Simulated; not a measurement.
**GaP: energies, forces and stress near the listed structure**

Aim: see how energy, forces, stress and gap of GaP answer to moves of single atoms, swapped elements, other functionals. Nothing is relaxed unless a step says so.

Method: DFT PBEsol, scalar-relativistic, plane waves, PAW.

## (1) The starting structure

Symmetry: P6_3mc, No. 186, hexagonal system. The conventional cell has a = 3.842 Å, b = 3.842 Å, c = 6.333 Å, α = 90.00°, β = 90.00°, γ = 120.00°. Around Ga (site symmetry 3m) lie 4 P at 2.36 to 2.37 Å. Around P (site symmetry 3m) lie 4 Ga at 2.36 to 2.37 Å.

Structure file:

```cif
data_structure
_symmetry_space_group_name_H-M 'P 1'
_symmetry_Int_Tables_number 1
_cell_length_a 3.8417
_cell_length_b 3.8417
_cell_length_c 6.3329
_cell_angle_alpha 90.000
_cell_angle_beta 90.000
_cell_angle_gamma 120.000
_cell_volume 80.94
loop_
_atom_site_label
_atom_site_type_symbol
_atom_site_fract_x
_atom_site_fract_y
_atom_site_fract_z
_atom_site_occupancy
Ga1 Ga 0.66667 0.33333 0.50005 1
Ga2 Ga 0.33333 0.66667 0.00005 1
P1 P 0.66667 0.33333 0.87395 1
P2 P 0.33333 0.66667 0.37395 1
```

The structure comes from the Materials Project (structure only).

## (2) Another functional, on a distorted cell: LDA

Against the listed cell: strain xx, yy, zz, yz, xz, xy = +0.4, +0.4, -5.6, +0.0, +0.0, +0.0 %; atoms moved by 0.25 Å root mean square, at most 0.25 Å.

File input.yaml:

```yaml
crystal:
  lattice:
    - [3.856240582, 0.0, 0.0]
    - [-1.928120291, 3.3396023071, 0.0]
    - [0.0, 0.0, 5.9768952519]
  atoms:
    - { symbol: Ga, position: [0.66666667, 0.33333333, 0.4605783088] }
    - { symbol: Ga, position: [0.33333333, 0.66666667, -0.0394216912] }
    - { symbol: P, position: [0.66666667, 0.33333333, 0.9134216912] }
    - { symbol: P, position: [0.33333333, 0.66666667, 0.4134216912] }
basis:
  ecutwfc: 420
kpoints:
  mp_grid: { grid: [9, 9, 4] }
hamiltonian:
  xc: lda
scf:
  occupations: { method: gaussian, width: 0.02 }
output:
  forces: true
  stress: true
  eigenvalues: true
```

The run is started by

```bash
$ dft run input.yaml --threads 1 --pin off --max-ram 1331MiB --backend cpu --events-out ev --progress --plain --runs-dir out
```

Log (excerpt; [...] marks lines left out):

```text
Warning: RAYON_NUM_THREADS=1 ignored (pool sized by the plan → 1); use --threads N
[...]
Pseudopotentials: kind: paw
Pseudopotential: Ga, paw, valence charge 13, recommended cutoff 420 eV (normal), Ga.paw
Pseudopotential: P, paw, valence charge 5, recommended cutoff 420 eV (normal), P.paw
Functional definition: SPW92
[...]
Crystal: 4 atoms, lattice volume = 76.972 Å³
Basis set: ecut = 420 eV, 1495 PW (Γ)
Bands: 22, of which v1, the nominal top of the filled ones, is band 18 counted from 1 (17 counted from 0)
Symmetry: 12 space group operations
Space group: P63mc (ITA 186), of the structure as read, at distance tolerance 4.3e-5 Å
k-points: 36 of 324 (time reversal used)
[...]
SCF iter   1: F=—  HF=-8866.401673 eV  |F-HF|=—  |Δ(HF+E_count)|=         —  Δρ=6.72e-3  dr2=2.89e-2  ethr=1.77e-3  ⟨swp⟩=7.1  Hψ=4053  notcnv=0
[...]
SCF iter   6: F=-8866.392532 eV  HF=-8866.392532 eV  |F-HF|=6.44e-9  |Δ(HF+E_count)|=   7.84e-8  Δρ=7.75e-6  dr2=2.87e-8  ethr=2.78e-10  ⟨swp⟩=7.1  Hψ=3931  notcnv=0
[...]
SCF converged after 6 iterations
Free energy (F): -8866.392532 eV
[...]
E sigma→0 (E₀):  -8866.392406 eV
Entropy (-TS):   -0.000252 eV (-0.063 meV/atom)
Fermi energy:    8.089135 eV
[...]
--- Forces (eV/Å), atoms counted from 1 ---
  atom   1  Ga     0.00000000     0.00000000     1.47133427
  atom   2  Ga     0.00000000    -0.00000000     1.47133427
  atom   3  P      0.00000000     0.00000000    -1.47137416
  atom   4  P     -0.00000000    -0.00000000    -1.47137416
[...]
--- Stress (GPa, compression-positive) ---
        5.597033      -0.000000      -0.000000
       -0.000000       5.597033       0.000000
        0.000000       0.000000      -1.304791
  P = ⅓ Tr σ = 3.2964 GPa (32.964 kbar)
--- Band table (eV; the first three rows and the last of 36) ---
  k-point 0: bands = ["-7.6262", "-7.5217", "-7.5106", "-7.5106", "-7.5074", "-7.5074", "-7.3871", "-7.3871", "-7.3549", "-7.3549", "-5.3776", "-3.2349", "1.8310", "5.7362", "5.7362", "6.9442", "6.9442", "7.4350", "8.5181", "9.6749", "10.8722", "10.8722"]
[...]
```

It took 9.6 s on 1 thread of an x86-64 CPU, shared host; peak memory 0.34 GiB.

## (3) One atom moved

What differs from the listed cell: atom 1 (Ga) moved by 0.15 Å.

File input.yaml:

```yaml
crystal:
  lattice:
    - [3.8417188846, 0.0, 0.0]
    - [-1.9208594423, 3.3270261483, 0.0]
    - [0.0, 0.0, 6.33293273]
  atoms:
    - { symbol: Ga, position: [0.7048078445, 0.3509075832, 0.4874568511] }
    - { symbol: Ga, position: [0.33333333, 0.66666667, 5.449e-05] }
    - { symbol: P, position: [0.66666667, 0.33333333, 0.87394551] }
    - { symbol: P, position: [0.33333333, 0.66666667, 0.37394551] }
basis:
  ecutwfc: 420
kpoints:
  mp_grid: { grid: [9, 9, 4] }
hamiltonian:
  xc: pbesol
scf:
  occupations: { method: gaussian, width: 0.02 }
output:
  forces: true
  stress: true
  eigenvalues: true
```

The run is started by

```bash
$ dft run input.yaml --threads 1 --pin off --max-ram 1331MiB --backend cpu --events-out ev --progress --plain --runs-dir out
```

Log (excerpt; [...] marks lines left out):

```text
Warning: RAYON_NUM_THREADS=1 ignored (pool sized by the plan → 1); use --threads N
[...]
[... 3 set-up lines as earlier in the session ...]
Functional definition: PBEsol
[...]
Crystal: 4 atoms, lattice volume = 80.944 Å³
Basis set: ecut = 420 eV, 1581 PW (Γ), exchange–correlation on 54×54×90 points (8 copies of the dense FFT grid, shifted against one another)
Bands: 22, of which v1, the nominal top of the filled ones, is band 18 counted from 1 (17 counted from 0)
Symmetry: 1 space group operations
Space group: P1 (ITA 1), of the structure as read, at distance tolerance 4.3e-5 Å
k-points: 163 of 324 (time reversal used)
[...]
SCF iter   1: F=—  HF=-8967.958316 eV  |F-HF|=—  |Δ(HF+E_count)|=         —  Δρ=4.46e-3  dr2=2.50e-2  ethr=1.77e-3  ⟨swp⟩=6.8  Hψ=18627  notcnv=0
[...]
SCF iter   7: F=-8967.947525 eV  HF=-8967.947525 eV  |F-HF|=1.30e-8  |Δ(HF+E_count)|=   7.67e-7  Δρ=3.66e-6  dr2=1.37e-8  ethr=2.78e-10  ⟨swp⟩=7.5  Hψ=17730  notcnv=0
[...]
SCF converged after 7 iterations
Free energy (F): -8967.947525 eV
[...]
E sigma→0 (E₀):  -8967.947525 eV
Fermi energy:    7.719601 eV
[...]
--- Forces (eV/Å), atoms counted from 1 ---
  atom   1  Ga    -1.42833857    -0.77351962     0.97264007
  atom   2  Ga    -0.03169948    -0.01636312    -0.14880902
  atom   3  P      0.08218620     0.04218536    -0.39345251
  atom   4  P      1.37785330     0.74769830    -0.43036801
[...]
--- Stress (GPa, compression-positive) ---
        1.696423       1.870565      -1.367537
        1.870565      -0.306267      -0.751603
       -1.367537      -0.751603      -1.481639
  P = ⅓ Tr σ = -0.0305 GPa (-0.305 kbar)
--- Band table (eV; the first three rows and the last of 163) ---
[... band rows left out ...]
[...]
```

Run time: 46 s. Hardware: 1 thread of an x86-64 CPU, shared host; peak memory 0.51 GiB.

## (4) One element swapped, cell strained: P → As, first probe

What differs from the listed cell: As takes all sites of P, and lengths are scaled by 1.031 as a first guess of the size; strain xx, yy, zz, yz, xz, xy = +0.3, +0.3, -2.7, +0.0, +0.0, +0.0 %; atoms moved by 0.10 Å root mean square, at most 0.10 Å.

File input.yaml:

```yaml
crystal:
  lattice:
    - [3.9734034456, 0.0, 0.0]
    - [-1.9867017228, 3.4410683234, 0.0]
    - [0.0, 0.0, 6.3540484976]
  atoms:
    - { symbol: Ga, position: [0.66666667, 0.33333333, 0.5158449625] }
    - { symbol: Ga, position: [0.33333333, 0.66666667, 0.0158449625] }
    - { symbol: As, position: [0.66666667, 0.33333333, 0.8581550375] }
    - { symbol: As, position: [0.33333333, 0.66666667, 0.3581550375] }
basis:
  ecutwfc: 420
kpoints:
  mp_grid: { grid: [6, 6, 4] }
hamiltonian:
  xc: pbesol
scf:
  occupations: { method: gaussian, width: 0.1 }
output:
  forces: true
  stress: true
  eigenvalues: true
```

The run is started by

```bash
$ dft run input.yaml --threads 1 --pin off --max-ram 1331MiB --backend cpu --events-out ev --progress --plain --runs-dir out
```

Log (excerpt; [...] marks lines left out):

```text
Warning: RAYON_NUM_THREADS=1 ignored (pool sized by the plan → 1); use --threads N
[...]
[... 2 set-up lines as earlier in the session ...]
Pseudopotential: As, paw, valence charge 15, recommended cutoff 420 eV (normal), As.paw
[... 1 set-up line as earlier in the session ...]
[...]
Crystal: 4 atoms, lattice volume = 86.877 Å³
Basis set: ecut = 420 eV, 1725 PW (Γ), exchange–correlation on 54×54×90 points (8 copies of the dense FFT grid, shifted against one another)
Bands: 34, of which v1, the nominal top of the filled ones, is band 28 counted from 1 (27 counted from 0)
[... 1 set-up line as earlier in the session ...]
Space group: P63mc (ITA 186), of the structure as read, at distance tolerance 4.4e-5 Å
k-points: 21 of 144 (time reversal used)
[...]
SCF iter   1: F=—  HF=-17112.887150 eV  |F-HF|=—  |Δ(HF+E_count)|=         —  Δρ=2.77e-3  dr2=7.98e-3  ethr=1.77e-3  ⟨swp⟩=5.5  Hψ=2938  notcnv=0
[...]
SCF iter   7: F=-17112.883588 eV  HF=-17112.883588 eV  |F-HF|=6.42e-9  |Δ(HF+E_count)|=   3.81e-7  Δρ=2.97e-6  dr2=8.57e-9  ethr=1.79e-10  ⟨swp⟩=7.6  Hψ=3152  notcnv=0
[...]
SCF converged after 7 iterations
Free energy (F): -17112.883588 eV
[...]
E sigma→0 (E₀):  -17112.883587 eV
Entropy (-TS):   -0.000002 eV (-0.001 meV/atom)
Fermi energy:    9.221424 eV
[...]
--- Forces (eV/Å), atoms counted from 1 ---
  atom   1  Ga     0.00000000     0.00000000    -3.48861988
  atom   2  Ga     0.00000000    -0.00000000    -3.48861988
  atom   3  As     0.00000000     0.00000000     3.48862334
  atom   4  As     0.00000000    -0.00000000     3.48862334
[...]
--- Stress (GPa, compression-positive) ---
       -1.852282       0.000000       0.000000
       -0.000000      -1.852282       0.000000
        0.000000       0.000000      21.651917
  P = ⅓ Tr σ = 5.9825 GPa (59.825 kbar)
--- Band table (eV; the first three rows and the last of 21) ---
[...]
```

Wall time 8.7 s (1 thread of an x86-64 CPU, shared host); peak memory 0.36 GiB.

## (5) One element swapped, cell strained: P → As

input.yaml: that of step 4 with these lines changed.

```diff
@@ -13,3 +13,3 @@
 kpoints:
-  mp_grid: { grid: [6, 6, 4] }
+  mp_grid: { grid: [12, 12, 6] }
 hamiltonian:
@@ -17,3 +17,3 @@
 scf:
-  occupations: { method: gaussian, width: 0.1 }
+  occupations: { method: gaussian, width: 0.02 }
 output:
```

The run is started by

```bash
$ dft run input.yaml --threads 1 --pin off --max-ram 1331MiB --backend cpu --events-out ev --progress --plain --runs-dir out
```

Log (excerpt; [...] marks lines left out):

```text
Warning: RAYON_NUM_THREADS=1 ignored (pool sized by the plan → 1); use --threads N
[...]
[... 4 set-up lines as earlier in the session ...]
[...]
Crystal: 4 atoms, lattice volume = 86.877 Å³
Basis set: ecut = 420 eV, 1725 PW (Γ), exchange–correlation on 54×54×90 points (8 copies of the dense FFT grid, shifted against one another)
Bands: 34, of which v1, the nominal top of the filled ones, is band 28 counted from 1 (27 counted from 0)
[... 2 set-up lines as earlier in the session ...]
k-points: 76 of 864 (time reversal used)
[...]
SCF iter   1: F=—  HF=-17112.909160 eV  |F-HF|=—  |Δ(HF+E_count)|=         —  Δρ=3.00e-3  dr2=9.84e-3  ethr=1.77e-3  ⟨swp⟩=6.1  Hψ=9900  notcnv=0
[...]
SCF iter   7: F=-17112.906071 eV  HF=-17112.906071 eV  |F-HF|=2.51e-9  |Δ(HF+E_count)|=   5.01e-7  Δρ=3.45e-6  dr2=1.27e-8  ethr=1.79e-10  ⟨swp⟩=6.6  Hψ=10859  notcnv=0
[...]
SCF converged after 7 iterations
Free energy (F): -17112.906071 eV
[...]
E sigma→0 (E₀):  -17112.906071 eV
Fermi energy:    9.210786 eV
[...]
--- Forces (eV/Å), atoms counted from 1 ---
  atom   1  Ga     0.00000000     0.00000000    -3.49058287
  atom   2  Ga    -0.00000000    -0.00000000    -3.49058287
  atom   3  As     0.00000000     0.00000000     3.49058314
  atom   4  As    -0.00000000    -0.00000000     3.49058314
[...]
--- Stress (GPa, compression-positive) ---
       -1.942176       0.000000       0.000000
        0.000000      -1.942176       0.000000
        0.000000       0.000000      21.839824
  P = ⅓ Tr σ = 5.9852 GPa (59.852 kbar)
--- Band table (eV; the first three rows and the last of 76) ---
[...]
```

Run time: 32 s. Hardware: 1 thread of an x86-64 CPU, shared host; peak memory 0.47 GiB.

## (6) Functional and cell changed: r2SCAN

Against the listed cell: strain xx, yy, zz, yz, xz, xy = +4.7, +4.7, +4.7, +0.0, +0.0, +0.0 %.

File input.yaml:

```yaml
crystal:
  lattice:
    - [4.0212424081, 0.0, 0.0]
    - [-2.010621204, 3.4824980802, 0.0]
    - [0.0, 0.0, 6.6288706765]
  atoms:
    - { symbol: Ga, position: [0.66666667, 0.33333333, 0.50005449] }
    - { symbol: Ga, position: [0.33333333, 0.66666667, 5.449e-05] }
    - { symbol: P, position: [0.66666667, 0.33333333, 0.87394551] }
    - { symbol: P, position: [0.33333333, 0.66666667, 0.37394551] }
basis:
  ecutwfc: 500
kpoints:
  mp_grid: { grid: [9, 9, 4] }
hamiltonian:
  xc: r2scan
scf:
  occupations: { method: gaussian, width: 0.02 }
output:
  forces: true
  stress: true
  eigenvalues: true
  populations: true
```

The run is started by

```bash
$ dft run input.yaml --threads 1 --pin off --max-ram 1331MiB --backend cpu --events-out ev --progress --plain --runs-dir out
```

Log (excerpt; [...] marks lines left out):

```text
Warning: RAYON_NUM_THREADS=1 ignored (pool sized by the plan → 1); use --threads N
[...]
[... 1 set-up line as earlier in the session ...]
Pseudopotential: Ga, paw, valence charge 13, recommended cutoff 500 eV (meta_gga), Ga.paw
Pseudopotential: P, paw, valence charge 5, recommended cutoff 500 eV (meta_gga), P.paw
Functional definition: r2SCAN
[...]
Crystal: 4 atoms, lattice volume = 92.830 Å³
Basis set: ecut = 500 eV, 2335 PW (Γ), exchange–correlation on 120×120×200 points (64 copies of the dense FFT grid, shifted against one another)
Bands: 22, of which v1, the nominal top of the filled ones, is band 18 counted from 1 (17 counted from 0)
[... 1 set-up line as earlier in the session ...]
Space group: P63mc (ITA 186), of the structure as read, at distance tolerance 4.5e-5 Å
k-points: 36 of 324 (time reversal used)
[...]
SCF converged after 7 iterations
Free energy (F): -9100.562067 eV
[...]
E sigma→0 (E₀):  -9100.562067 eV
Fermi energy:    5.973650 eV
[...]
--- Forces (eV/Å), atoms counted from 1 ---
  atom   1  Ga    -0.00000000     0.00000000    -0.03849639
  atom   2  Ga     0.00000000    -0.00000000    -0.03849639
  atom   3  P     -0.00000000     0.00000000     0.03849498
  atom   4  P      0.00000000    -0.00000000     0.03849498
[...]
--- Stress (GPa, compression-positive) ---
       -8.759339      -0.000000       0.000000
       -0.000000      -8.759339       0.000000
        0.000000       0.000000      -8.828699
  P = ⅓ Tr σ = -8.7825 GPa (-87.825 kbar)
--- Band table (eV; the first three rows and the last of 36) ---
[... band rows left out ...]
[...]
--- Löwdin populations: 4 sites ---
  site symbol       q [e]
     0     Ga     12.8952
     1     Ga     12.8952
     2      P      5.0552
     3      P      5.0552
  spilling = 0.002756 (of n_electrons = 36.000000)
```

It took 31 s on 1 thread of an x86-64 CPU, shared host; peak memory 0.53 GiB.

By site:

| atom | Löwdin electrons |
| --- | --- |
| Ga1 | 12.90 |
| Ga2 | 12.90 |
| P3 | 5.06 |
| P4 | 5.06 |

## (7) Functional and cell changed: LDA

What differs from the listed cell: strain xx, yy, zz, yz, xz, xy = +2.0, +2.0, -7.0, +0.0, +0.0, +0.0 %; atoms moved by 0.10 Å root mean square, at most 0.10 Å.

File input.yaml:

```yaml
crystal:
  lattice:
    - [3.9182075076, 0.0, 0.0]
    - [-1.9591037538, 3.3932672389, 0.0]
    - [0.0, 0.0, 5.889057475]
  atoms:
    - { symbol: Ga, position: [0.66666667, 0.33333333, 0.5158449625] }
    - { symbol: Ga, position: [0.33333333, 0.66666667, 0.0158449625] }
    - { symbol: P, position: [0.66666667, 0.33333333, 0.8581550375] }
    - { symbol: P, position: [0.33333333, 0.66666667, 0.3581550375] }
basis:
  ecutwfc: 420
kpoints:
  mp_grid: { grid: [9, 9, 4] }
hamiltonian:
  xc: lda
scf:
  occupations: { method: gaussian, width: 0.02 }
output:
  forces: true
  stress: true
  eigenvalues: true
```

The run is started by

```bash
$ dft run input.yaml --threads 1 --pin off --max-ram 1331MiB --backend cpu --events-out ev --progress --plain --runs-dir out
```

Log (excerpt; [...] marks lines left out):

```text
Warning: RAYON_NUM_THREADS=1 ignored (pool sized by the plan → 1); use --threads N
[...]
[... 4 set-up lines as earlier in the session ...]
[...]
Crystal: 4 atoms, lattice volume = 78.298 Å³
Basis set: ecut = 420 eV, 1519 PW (Γ)
Bands: 22, of which v1, the nominal top of the filled ones, is band 18 counted from 1 (17 counted from 0)
[... 2 set-up lines as earlier in the session ...]
k-points: 36 of 324 (time reversal used)
[...]
SCF iter   1: F=—  HF=-8866.089698 eV  |F-HF|=—  |Δ(HF+E_count)|=         —  Δρ=6.43e-3  dr2=2.52e-2  ethr=1.77e-3  ⟨swp⟩=6.8  Hψ=4031  notcnv=0
[...]
SCF iter   7: F=-8866.082188 eV  HF=-8866.082188 eV  |F-HF|=9.06e-10  |Δ(HF+E_count)|=   7.15e-8  Δρ=2.17e-6  dr2=4.45e-9  ethr=2.78e-10  ⟨swp⟩=5.9  Hψ=3498  notcnv=0
[...]
SCF converged after 7 iterations
Free energy (F): -8866.082188 eV
[...]
E sigma→0 (E₀):  -8866.082188 eV
Fermi energy:    7.872312 eV
[...]
--- Forces (eV/Å), atoms counted from 1 ---
  atom   1  Ga    -0.00000000    -0.00000000    -5.15766958
  atom   2  Ga    -0.00000000     0.00000000    -5.15766958
  atom   3  P      0.00000000    -0.00000000     5.15767328
  atom   4  P      0.00000000     0.00000000     5.15767328
[...]
--- Stress (GPa, compression-positive) ---
       -8.221741       0.000000       0.000000
        0.000000      -8.221741       0.000000
        0.000000       0.000000      38.086153
  P = ⅓ Tr σ = 7.2142 GPa (72.142 kbar)
--- Band table (eV; the first three rows and the last of 36) ---
  k-point 0: bands = ["-7.9733", "-7.9395", "-7.6749", "-7.6749", "-7.6163", "-7.6163", "-7.5848", "-7.5848", "-7.5824", "-7.5824", "-5.5633", "-2.6880", "-0.4055", "5.5785", "5.5785", "6.5707", "7.5258", "7.5258", "8.2184", "9.2628", "10.3769", "10.3769"]
[...]
```

Wall time 11 s (1 thread of an x86-64 CPU, shared host); peak memory 0.34 GiB.

## (8) A single atom displaced

The change: atom 4 (P) moved by 0.38 Å.

File input.yaml:

```yaml
crystal:
  lattice:
    - [3.8417188846, 0.0, 0.0]
    - [-1.9208594423, 3.3270261483, 0.0]
    - [0.0, 0.0, 6.33293273]
  atoms:
    - { symbol: Ga, position: [0.66666667, 0.33333333, 0.50005449] }
    - { symbol: Ga, position: [0.33333333, 0.66666667, 5.449e-05] }
    - { symbol: P, position: [0.66666667, 0.33333333, 0.87394551] }
    - { symbol: P, position: [0.33333333, 0.66666667, 0.4331597818] }
basis:
  ecutwfc: 420
kpoints:
  mp_grid: { grid: [9, 9, 4] }
hamiltonian:
  xc: pbesol
scf:
  occupations: { method: gaussian, width: 0.02 }
output:
  forces: true
  stress: true
  eigenvalues: true
  populations: true
```

The run is started by

```bash
$ dft run input.yaml --threads 1 --pin off --max-ram 1331MiB --backend cpu --events-out ev --progress --plain --runs-dir out
```

Log (excerpt; [...] marks lines left out):

```text
Warning: RAYON_NUM_THREADS=1 ignored (pool sized by the plan → 1); use --threads N
[...]
[... 4 set-up lines as earlier in the session ...]
[...]
Crystal: 4 atoms, lattice volume = 80.944 Å³
Basis set: ecut = 420 eV, 1581 PW (Γ), exchange–correlation on 54×54×90 points (8 copies of the dense FFT grid, shifted against one another)
Bands: 22, of which v1, the nominal top of the filled ones, is band 18 counted from 1 (17 counted from 0)
Symmetry: 6 space group operations
Space group: P3m1 (ITA 156), of the structure as read, at distance tolerance 4.3e-5 Å
k-points: 43 of 324 (time reversal used)
[...]
SCF iter   7: F=-8967.468310 eV  HF=-8967.468310 eV  |F-HF|=4.54e-9  |Δ(HF+E_count)|=   8.46e-7  Δρ=7.77e-6  dr2=4.34e-8  ethr=2.78e-10  ⟨swp⟩=7.4  Hψ=4653  notcnv=0
[...]
SCF converged after 7 iterations
Free energy (F): -8967.468310 eV
[...]
E sigma→0 (E₀):  -8967.468310 eV
Fermi energy:    7.686571 eV
[...]
--- Forces (eV/Å), atoms counted from 1 ---
  atom   1  Ga     0.00000000     0.00000000     0.79646100
  atom   2  Ga     0.00000000    -0.00000000     0.87208962
  atom   3  P      0.00000000     0.00000000     0.99511277
  atom   4  P     -0.00000000    -0.00000000    -2.66366085
[...]
--- Stress (GPa, compression-positive) ---
        3.392021       0.000000      -0.000000
        0.000000       3.392021       0.000000
       -0.000000      -0.000000      -1.887071
  P = ⅓ Tr σ = 1.6323 GPa (16.323 kbar)
--- Band table (eV; the first three rows and the last of 43) ---
[... band rows left out ...]
[...]
--- Löwdin populations: 4 sites ---
  site symbol       q [e]
     0     Ga     12.9637
     1     Ga     12.9553
     2      P      4.9916
     3      P      4.9797
  spilling = 0.003050 (of n_electrons = 36.000000)
```

It took 17 s on 1 thread of an x86-64 CPU, shared host; peak memory 0.36 GiB.

Per atom:

```csv
atom,Löwdin electrons
Ga1,12.96
Ga2,12.96
P3,4.99
P4,4.98
```

## (9) Results

```
step                                          case  energy (meV/atom)  pressure (GPa)  largest force (eV/Å)  gap on the mesh (eV)
   2  another functional, on a distorted cell: LDA                n/a             3.3                  1.47                  0.00
   3                                one atom moved               +0.0             0.0                  1.89                  1.07
   5    one element swapped, cell strained: P → As                n/a             6.0                  3.49                  0.50
   6           functional and cell changed: r2SCAN                n/a            -8.8                  0.04                  1.21
   7              functional and cell changed: LDA                n/a             7.2                  5.16                  0.69
   8                       a single atom displaced             +119.8             1.6                  2.66                  0.84
```

Energies are counted from step 3, with the smearing taken to zero. Other atoms or functionals have another zero of energy (n/a). A gap of 0.00 means none on the mesh at this level.

Among the distorted cells of the listed formula and level the largest force, 2.66 eV/Å, acts on P4 in step 8. Among the distorted cells of the listed formula and level the gap runs from 0.84 eV to 1.07 eV.

The gaps are Kohn-Sham values of a semilocal functional, not quasiparticle or optical gaps. Such gaps usually fall short of the measured ones.
